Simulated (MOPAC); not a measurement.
# C2H7GeNO (SMILES [CH3][Ge]1([OH])[CH2][NH]1), step by step

Wanted: a geometry optimisation (singlet C2H7GeNO, PM6-D3H4), then the energy (triplet C, PM6-D3H4), then a single-point energy (triplet Ge, PM6-D3H4), then the energy (doublet H, PM6-D3H4), then the energy (quartet N, PM6-D3H4), then the energy (triplet O, PM6-D3H4) of C2H7GeNO and its partners. 

The results are computed with MOPAC 23.2.5.

7 further runs of the same task are left out: 4 that didn't finish, 3 set aside as unsound or not needed.

### 1 Starting point

C2H7GeNO: 12 atoms, total charge 0, spin state singlet. As SMILES, `[CH3][Ge]1([OH])[CH2][NH]1`. Geometry: a rough force-field guess. This is one conformer, not always the lowest. The run starts from this shape.

Bond lengths: C1–Ge2 1.893 Å, Ge2–O3 1.760 Å, Ge2–C4 1.954 Å, Ge2–N5 1.934 Å, C4–N5 1.404 Å, C1–H6 1.072 Å, C1–H7 1.149 Å, C1–H8 1.133 Å, O3–H9 1.033 Å, C4–H10 1.040 Å, C4–H11 1.148 Å, N5–H12 1.029 Å. Some angles: C1–Ge2–O3 115.2°, C1–Ge2–C4 126.2°, C1–Ge2–N5 108.4°, O3–Ge2–C4 117.0°, O3–Ge2–N5 108.1°, C4–Ge2–N5 42.3°, Ge2–C4–N5 68.1°, Ge2–N5–C4 69.6°, Ge2–C1–H6 114.4°, Ge2–C1–H7 109.3°.

### 2 A geometry optimisation at PM6-D3H4 (run 1)

Input file c2h7geno.mop:

```
CYCLES=200 DISP GNORM=0.1 PM6-D3H4 AUX(PRECISION=6) T=10M THREADS=1


C     -1.548400 1    -0.371400 1     0.640300 1
Ge     0.290900 1    -0.522500 1     0.219200 1
O      1.349000 1    -0.837000 1     1.590200 1
C      1.142700 1     0.032300 1    -1.449000 1
N      0.863400 1     1.126300 1    -0.614300 1
H     -1.931900 1    -1.171200 1     1.241900 1
H     -1.731600 1     0.618000 1     1.195200 1
H     -2.138600 1    -0.280500 1    -0.323100 1
H      1.252900 1    -0.047700 1     2.249500 1
H      2.146400 1    -0.225000 1    -1.532700 1
H      0.371100 1    -0.012600 1    -2.298200 1
H      0.011100 1     1.636100 1    -0.885100 1
```

On the command line:

```sh
mopac c2h7geno.mop
```

c2h7geno.out:

```text
MOPAC v23.2.5
PM6-D3H4 CALCULATION RESULTS
[...]
 *  GNORM      - EXIT WHEN GRADIENT NORM DROPS BELOW 0.100
[...]
           Empirical Formula: C2 H7 N O Ge  =    12 atoms
      MOLECULAR POINT GROUP   :   C1
[...]
 CYCLE:     1 TIME:   0.008 TIME LEFT: 10.00M  GRAD.:   146.772 HEAT:  7.943252
[...]
 CYCLE:    87 TIME:   0.004 TIME LEFT: 10.00M  GRAD.:     0.090 HEAT: -14.29343
[...]
     SCF FIELD WAS ACHIEVED
[...]
                              SUM =        -14.29343 KCAL/MOL = FINAL HEAT OF FORMATION
          TOTAL ENERGY            =       -890.74075 EV
          ELECTRONIC ENERGY       =      -2988.30667 EV
          CORE-CORE REPULSION     =       2097.56593 EV
          COSMO AREA              =        127.04 SQUARE ANGSTROMS
          COSMO VOLUME            =        116.74 CUBIC ANGSTROMS
          GRADIENT NORM           =          0.09028          =       0.02606 PER ATOM
          IONIZATION POTENTIAL    =          8.389841 EV
          HOMO LUMO ENERGIES (EV) =         -8.390  0.824
          NO. OF FILLED LEVELS    =         15
          MOLECULAR WEIGHT        =        133.6734         POINT GROUP:  C1
[...]
 DIPOLE           X         Y         Z       TOTAL
 POINT-CHG.    -2.590    -0.752    -0.706     2.787
 HYBRID        -0.070     0.608    -0.458     0.764
 SUM           -2.659    -0.143    -1.163     2.906
[...]
 * JOB ENDED NORMALLY *
[...]
```

Wall time 0.33 s (1 thread of Arm Neoverse N1, shared host).

Steps, from the record of the run:

```tsv
step	energy from the first frame kept (eV)	largest force (eV/Å)
0	0.0000	3.5133
4	-0.5101	0.9924
8	-0.6669	0.4332
12	-0.7580	0.4819
16	-0.8273	0.2407
20	-0.8654	0.2064
24	-0.9004	0.2200
28	-0.9448	0.1248
32	-0.9562	0.0716
36	-0.9586	0.0647
40	-0.9607	0.0551
44	-0.9614	0.0097
48	-0.9614	0.0048
52	-0.9615	0.0077
56	-0.9616	0.0232
60	-0.9617	0.0108
64	-0.9617	0.0418
68	-0.9622	0.0245
72	-0.9628	0.0234
76	-0.9632	0.0113
80	-0.9638	0.0291
84	-0.9643	0.0030
86	-0.9643	0.0018
```

After the run. Bond lengths: C1–Ge2 1.882 Å, Ge2–O3 1.768 Å, Ge2–C4 1.925 Å, Ge2–N5 1.815 Å, C4–N5 1.504 Å, C1–H6 1.119 Å, C1–H7 1.115 Å, C1–H8 1.113 Å, O3–H9 0.938 Å, C4–H10 1.103 Å, C4–H11 1.098 Å, N5–H12 1.011 Å. Some angles: C1–Ge2–O3 107.5°, C1–Ge2–C4 129.7°, C1–Ge2–N5 132.1°, O3–Ge2–C4 118.1°, O3–Ge2–N5 110.6°, C4–Ge2–N5 47.3°, Ge2–C4–N5 62.5°, Ge2–N5–C4 70.2°, Ge2–C1–H6 109.3°, Ge2–C1–H7 110.4°.

### 3 The C atom: a single-point energy at PM6-D3H4 (run 2)

Input file mol.mop:

```
PM6-D3H4 TRIPLET UHF DISP 1SCF AUX(PRECISION=9) THREADS=1


C      0.000000 1     0.000000 1     0.000000 1
```

On the command line:

```sh
mopac mol.mop
```

mol.out:

```text
MOPAC v23.2.5
PM6-D3H4 CALCULATION RESULTS
[...]
           Empirical Formula: C  =     1 atoms
      MOLECULAR POINT GROUP   :   R3
[...]
     SCF FIELD WAS ACHIEVED
[...]
                              SUM =        170.89000 KCAL/MOL = FINAL HEAT OF FORMATION
          TOTAL ENERGY            =       -115.20158 EV
          ELECTRONIC ENERGY       =       -115.20158 EV
          CORE-CORE REPULSION     =          0.00000 EV
          COSMO AREA              =         50.27 SQUARE ANGSTROMS
          COSMO VOLUME            =         33.51 CUBIC ANGSTROMS
          IONIZATION POTENTIAL    =          8.758819 EV
          ALPHA SOMO LUMO (EV)    =         -8.759  0.081
          BETA  SOMO LUMO (EV)    =        -14.698  1.373
          NO. OF ALPHA ELECTRONS  =          3
          NO. OF BETA  ELECTRONS  =          1
          MOLECULAR WEIGHT        =         12.0110         POINT GROUP:  R3
[...]
                             CARTESIAN COORDINATES
   1    C        0.000000000     0.000000000     0.000000000
           Empirical Formula: C  =     1 atoms
      MOLECULAR POINT GROUP   :   R3
          ALPHA EIGENVALUES
 -16.13251  -8.75882  -8.75882   0.08134
[...]
              NET ATOMIC CHARGES AND DIPOLE CONTRIBUTIONS
  ATOM NO.   TYPE          CHARGE      No. of ELECS.   s-Pop       p-Pop
    1          C           0.000000        4.0000     2.00000     2.00000
 DIPOLE           X         Y         Z       TOTAL
 POINT-CHG.     0.000     0.000     0.000     0.000
 HYBRID        -0.000     0.000     0.000     0.000
 SUM           -0.000     0.000     0.000     0.000
[...]
                    (S**2)  =    2.000000
[...]
 * JOB ENDED NORMALLY *
[...]
```

It took 0.04 s on 1 thread of Arm Neoverse N1, shared host.

### 4 The Ge atom: a single-point energy at PM6-D3H4 (run 3)

Input file mol.mop:

```
PM6-D3H4 CHARGE=0 1SCF TRIPLET DISP UHF AUX(PRECISION=6) THREADS=1
Ge energy

Ge     0.000000 1     0.000000 1     0.000000 1
```

Run the same way, it converges to -2.81767 Eh (log not shown).

### 5 The H atom: a single-point energy at PM6-D3H4 (run 4)

Input file h.mop:

```
PM6-D3H4 1SCF DISP UHF CHARGE=0 THREADS=1 AUX(PRECISION=6)
H

H      0.000000 1     0.000000 1     0.000000 1
```

Run the same way, it converges to -0.41332 Eh (log not shown).

### 6 The N atom: a single-point energy at PM6-D3H4 (run 5)

Input file job.mop:

```
PM6-D3H4 DISP QUARTET 1SCF THREADS=1 AUX(PRECISION=6)
PM6-D3H4 energy

N      0.000000 +1     0.000000 +1     0.000000 +1
```

Run the same way, it converges to -6.42935 Eh (log not shown).

### 7 The O atom: the energy at PM6-D3H4 (run 6)

Input file input.mop:

```
1SCF DISP UHF TRIPLET PM6-D3H4 AUX(PRECISION=6) T=10M THREADS=1


O      0.000000 +1     0.000000 +1     0.000000 +1
```

Run the same way, it converges to -10.55173 Eh (log not shown).

### 8 Outcome

```
                                quantity           value
run 1, PM6-D3H4: total energy at the end    -32.73412 Eh
          run 1, PM6-D3H4: dipole moment          2.91 D
            run 1, PM6-D3H4: HOMO energy        -8.39 eV
            run 1, PM6-D3H4: LUMO energy         0.82 eV
          run 1, PM6-D3H4: HOMO–LUMO gap         9.21 eV
      run 1, PM6-D3H4: dispersion energy    -3.94 kJ/mol
      run 1, PM6-D3H4: heat of formation  -14.3 kcal/mol
                    C atom: total energy     -4.23358 Eh
                   C atom: dipole moment          0.00 D
      C atom: HOMO energy (over α and β)        -8.76 eV
      C atom: LUMO energy (over α and β)         0.08 eV
               C atom: heat of formation  170.9 kcal/mol
                            C atom: ⟨S²⟩           2.000
                   Ge atom: total energy     -2.81767 Eh
                  Ge atom: dipole moment          0.00 D
     Ge atom: HOMO energy (over α and β)        -6.88 eV
     Ge atom: LUMO energy (over α and β)        -1.96 eV
              Ge atom: heat of formation   89.5 kcal/mol
                           Ge atom: ⟨S²⟩           2.000
                    H atom: total energy     -0.41332 Eh
      H atom: HOMO energy (over α and β)       -11.25 eV
               H atom: heat of formation   52.1 kcal/mol
                            H atom: ⟨S²⟩           0.750
                    N atom: total energy     -6.42935 Eh
                   N atom: dipole moment          0.00 D
      N atom: HOMO energy (over α and β)       -14.33 eV
```

What this shows: The optimisation (run 1, PM6-D3H4) took 86 steps and changed the energy by -0.964 eV.
